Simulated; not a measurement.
This script for vertical spin-state energies of H₄NOSbSi, SMILES O[SiH]1[NH][SbH]1 with the DFT code, driven from Python holds a mistake.

`spin_h4nosbsi.py`:
```python
'''Vertical spin-state energies of H4NOSbSi.'''

import dft as az

geometry = (
    az.Crystal.molecule()
    .atom('O', (0.1629, 1.5174, -1.1494))
    .atom('Si', (-0.1386, 0.572, 0.2193))
    .atom('N', (1.0449, -0.7368, 0.2563))
    .atom('Sb', (-0.5806, -1.7951, -0.2993))
    .atom('H', (-0.7858, 1.8931, -1.4072))
    .atom('H', (-0.2731, 1.2395, 1.5311))
    .atom('H', (1.6883, -0.6413, -0.5866))
    .atom('H', (-1.026, -2.1059, 1.38))
)

calc = (
    geometry
    .basis(gaussian='def2-SVP')
    .functional('hf')
)
found = {}
for unpaired in [0, 2]:
    summary = calc.spin('collinear', total=unpaired).run(threads=1).report
    s = unpaired / 2
    found[unpaired] = summary['free_energy_ev']
    print(f'2S+1 = {unpaired + 1}: E = {found[unpaired]:.5f} eV, <S^2> = {abs(summary["mean_field"]["state"]["spin_squared"]):.3f} (pure state {s * (s + 1):.2f})')
lowest = min(found, key=found.get)
for unpaired, e in found.items():
    print(f'multiplicity {unpaired + 1}: {(e - found[lowest]):.3f} eV above the lowest')
```

```console
$ python spin_h4nosbsi.py
Traceback (most recent call last):
  File "spin_h4nosbsi.py", line 19, in <module>
    .basis(gaussian='def2-SVP')
     ^^^^^
AttributeError: 'Crystal' object has no attribute 'basis'
```

Find the fault and give the corrected script.

The fault: settings are called on the crystal, without .calculation(). The correction:

```diff
--- before
+++ after
@@ -17,3 +17,3 @@
 calc = (
-    geometry
+    geometry.calculation()
     .basis(gaussian='def2-SVP')
```

After the fix:

`python spin_h4nosbsi.py` gives:
```text
2S+1 = 1: E = -17948.97457 eV, <S^2> = 0.000 (pure state 0.00)
2S+1 = 3: E = -17946.48253 eV, <S^2> = 2.027 (pure state 2.00)
multiplicity 1: 0.000 eV above the lowest
multiplicity 3: 2.492 eV above the lowest
```

Notes:
- Total energies depend on the basis set; only differences at equal settings carry meaning.
- The geometry is a force-field or estimated start, not a minimum of this method, and the basis set is short of its limit. All parts are taken at fixed geometry, without zero-point energy.
- def2 sets replace the cores of elements past krypton by effective core potentials.
- Hartree-Fock leaves correlation out, so it favours high-spin states too much.
- Spin-orbit coupling, which mixes and shifts the spin states of heavy atoms, is left out.
- It ran for 12 s on 1 thread of Arm Neoverse V1 (shared host), peak memory 0.28 GiB.
